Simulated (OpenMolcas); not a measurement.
**GeH3F (SMILES [F][GeH3]), step by step**

Aim: the energy (HF/ANO-RCC-MB), then the energy (CASSCF(2,2)/ANO-RCC-VDZP), then a single-point energy (CASPT2(2,2)/ANO-RCC-VDZP) of GeH3F. 

The results are computed with OpenMolcas 26.06.

**1. Starting point**

The species is GeH3F (5 atoms), meant as a singlet with charge 0. SMILES: `[F][GeH3]`. Geometry: relaxed at PBE0-D4/def2-TZVP.

Bond lengths: F1–Ge2 1.742 Å, Ge2–H3 1.533 Å, Ge2–H4 1.533 Å, Ge2–H5 1.533 Å. Angles: F1–Ge2–H3 106.2°, F1–Ge2–H4 106.2°, F1–Ge2–H5 106.3°, H3–Ge2–H4 112.5°, H3–Ge2–H5 112.5°, H4–Ge2–H5 112.5°.

**2. The energy at HF/ANO-RCC-MB (DKH2) (run 1)**

File step1.inp:

```
&GATEWAY
Coord
5
angstrom
F       -1.046500       0.474300       1.162200
Ge       0.068200      -0.041600      -0.072800
H        1.331000      -0.512000       0.658600
H       -0.627800      -1.178000      -0.831200
H        0.325100       1.183600      -0.958100
Basis
ANO-RCC-MB
Group
NoSym
&SEWARD
&SCF
PrOrbitals
1 1
```

On the command line:

```console
$ export MOLCAS_MEM=1860
$ pymolcas step1.inp > step1.log
```

The log of the run:

```text
--- Start Module: gateway ---
[...]
--- Stop Module: gateway /rc=_RC_ALL_IS_WELL_ ---
--- Start Module: seward ---
[...]
      Basis functions           26
--- Stop Module: seward /rc=_RC_ALL_IS_WELL_ ---
[...]
--- Start Module: scf ---
[...]
       Convergence after   8 Iterations
[...]
::    Total SCF energy                              -2198.2209582517
[...]
      Total spin, S                                     0.0000000000
[...]
      Total electronic charge=   44.000000
      Total            charge=   -0.000000
[...]
      Dipole Moment (debye):
      Origin of the operator (angstrom)=   -0.1439    0.0565    0.1622
                   X=  1.5379E+00               Y= -7.1137E-01               Z= -1.7042E+00           Total=  2.4033E+00
      Quadrupole Moment (debye*angstrom):
[...]
--- Stop Module: scf /rc=_RC_ALL_IS_WELL_ ---
[...]
```

Wall time 4.8 s (1 thread of AMD EPYC 7R43 (Zen 3), shared host); peak memory 0.4 GiB.

**3. The energy at CASSCF(2,2)/ANO-RCC-VDZP (DKH2, RICD fitting) (run 2)**

File step2.inp:

```
&GATEWAY
 Coord
 5
 angstrom
 F       -1.046500       0.474300       1.162200
 Ge       0.068200      -0.041600      -0.072800
 H        1.331000      -0.512000       0.658600
 H       -0.627800      -1.178000      -0.831200
 H        0.325100       1.183600      -0.958100
 Basis = ANO-RCC-MB
 Group = NoSym

&SEWARD

&RASSCF
 FileOrb = $CurrDir/step1.ScfOrb
 Alter = 1
 1 23 25
 Spin = 1
 Nactel = 2 0 0
 Inactive = 21
 Ras2 = 2
 OrbListing = Nothing
>>> COPY $Project.RunFile RUNFIL1
>>> COPY $Project.RasOrb INPORB

&GATEWAY
 Coord
 5
 angstrom
 F       -1.046500       0.474300       1.162200
 Ge       0.068200      -0.041600      -0.072800
 H        1.331000      -0.512000       0.658600
 H       -0.627800      -1.178000      -0.831200
 H        0.325100       1.183600      -0.958100
 Basis = ANO-RCC-VDZP
 Group = NoSym
 RICD

&SEWARD
>>> COPY $Project.RunFile RUNFIL2

&EXPBAS

&RASSCF
 FileOrb = $Project.ExpOrb
 Spin = 1
 Nactel = 2 0 0
 Inactive = 21
 Ras2 = 2
 OrbListing = Nothing
```

On the command line:

```console
$ export MOLCAS_MEM=1860
$ pymolcas step2.inp > step2.log
```

The log of the run:

```text
--- Start Module: gateway ---
[...]
--- Stop Module: gateway /rc=_RC_ALL_IS_WELL_ ---
[...]
      Basis functions           26
[...]
      Number of active orbitals                  2
[...]
      Spin quantum number                      0.0
[...]
      Active orbitals                            2
[...]
      Number of CSFs                             3
[...]
      Number of root(s) required                 1
[...]
      Convergence after 11 iterations
[...]
      printout of CI-coefficients larger than  0.05 for root  1
      energy=   -2198.235402
      conf/sym  11     Coeff  Weight
             1  20   0.99327 0.98658
             3  02  -0.11583 0.01342
      Natural orbitals and occupation numbers for root  1
      sym 1:   1.973168   0.026832
      ************************************************************************************************************************
      *                                                    Final results                                                     *
[...]
::    RASSCF root number  1 Total energy:  -2198.23540240
[...]
      Basis functions           56
[...]
--- Start Module: expbas ---
[...]
--- Stop Module: expbas /rc=_RC_ALL_IS_WELL_ ---
--- Start Module: rasscf ---
[...]
      Convergence after 14 iterations
[...]
      Natural orbitals and occupation numbers for root  1
      sym 1:   1.977127   0.022873
      ************************************************************************************************************************
      *                                                    Final results                                                     *
[...]
::    RASSCF root number  1 Total energy:  -2198.36396338
[...]
      Total electronic charge=   44.000000
      Total            charge=   -0.000000
[...]
      Dipole Moment (debye):
      Origin of the operator (angstrom)=   -0.1439    0.0565    0.1622
                   X=  1.9898E+00               Y= -9.1357E-01               Z= -2.0771E+00           Total=  3.0180E+00
      Quadrupole Moment (debye*angstrom):
[...]
--- Stop Module: rasscf /rc=_RC_ALL_IS_WELL_ ---
[...]
```

Wall time 16 s (1 thread of AMD EPYC 7R43 (Zen 3), shared host); peak memory 0.41 GiB.

**4. The energy at CASPT2(2,2)/ANO-RCC-VDZP (DKH2, RICD fitting, ipea shift 0.25 Eh, pt2 variant SS) (run 3)**

File step3.input:

```
* FGeH3 CASPT2

&GATEWAY
  Coord
  5
  angstrom
  F       -1.046500       0.474300       1.162200
  Ge       0.068200      -0.041600      -0.072800
  H        1.331000      -0.512000       0.658600
  H       -0.627800      -1.178000      -0.831200
  H        0.325100       1.183600      -0.958100
  Basis = ANO-RCC-VDZP
  Group = NoSym
  RICD

&SEWARD

&RASSCF
  FileOrb = $CurrDir/step2.RasOrb
  Spin = 1
  Nactel = 2 0 0
  Inactive = 21
  Ras2 = 2
  OrbListing = Nothing

&CASPT2
  Imaginary = 0.2
```

On the command line:

```console
$ export MOLCAS_MEM=1860
$ pymolcas step3.input > step3.log
```

The log of the run:

```text
--- Start Module: gateway ---
[...]
--- Stop Module: gateway /rc=_RC_ALL_IS_WELL_ ---
[...]
      Basis functions           56
[...]
--- Start Module: rasscf ---
[...]
      Number of active orbitals                  2
[...]
      Spin quantum number                      0.0
[...]
      Active orbitals                            2
[...]
      Number of CSFs                             3
[...]
      Number of root(s) required                 1
[...]
      Convergence after  4 iterations
[...]
      printout of CI-coefficients larger than  0.05 for root  1
      energy=   -2198.363963
      conf/sym  11     Coeff  Weight
             1  20   0.99427 0.98856
             3  02  -0.10694 0.01144
      Natural orbitals and occupation numbers for root  1
      sym 1:   1.977127   0.022873
      ************************************************************************************************************************
      *                                                    Final results                                                     *
[...]
::    RASSCF root number  1 Total energy:  -2198.36396338
[...]
      Total electronic charge=   44.000000
      Total            charge=   -0.000000
[...]
      Dipole Moment (debye):
      Origin of the operator (angstrom)=   -0.1439    0.0565    0.1622
                   X=  1.9898E+00               Y= -9.1357E-01               Z= -2.0771E+00           Total=  3.0180E+00
      Quadrupole Moment (debye*angstrom):
[...]
--- Stop Module: rasscf /rc=_RC_ALL_IS_WELL_ ---
[...]
--- Start Module: caspt2 ---
[...]
      E2 (Variational):          -0.2782175824
      Total energy:           -2198.6421809579
[...]
      Reference weight:           0.92338
[...]
::    CASPT2 Root  1     Total energy:  -2198.64218096
[...]
--- Stop Module: caspt2 /rc=_RC_ALL_IS_WELL_ ---
[...]
```

Wall time 9 s (1 thread of AMD EPYC 7R43 (Zen 3), shared host); peak memory 0.24 GiB.

**5. What came out**

| quantity | value |
| --- | --- |
| run 1, HF/ANO-RCC-MB: total energy | -2198.22096 Eh |
| run 1, HF/ANO-RCC-MB: dipole moment | 2.40 D |
| run 1, HF/ANO-RCC-MB: HOMO energy | -13.66 eV |
| run 1, HF/ANO-RCC-MB: LUMO energy | 5.23 eV |
| run 1, HF/ANO-RCC-MB: HOMO–LUMO gap | 18.90 eV |
| run 2, CASSCF(2,2)/ANO-RCC-VDZP: total energy | -2198.36396 Eh |
| run 2, CASSCF(2,2)/ANO-RCC-VDZP: dipole moment (CASSCF density) | 3.02 D |
| run 3, CASPT2(2,2)/ANO-RCC-VDZP: total energy | -2198.64218 Eh |
| run 3, CASPT2(2,2)/ANO-RCC-VDZP: dipole moment (CASSCF density) | 3.02 D |

In words: Mulliken charges (run 1, HF/ANO-RCC-MB) run from -0.54 on F1 to +0.67 on Ge2; they depend strongly on the basis. Mulliken charges (run 2, CASSCF(2,2)/ANO-RCC-VDZP) run from -0.65 on F1 to +1.33 on Ge2; they depend strongly on the basis.
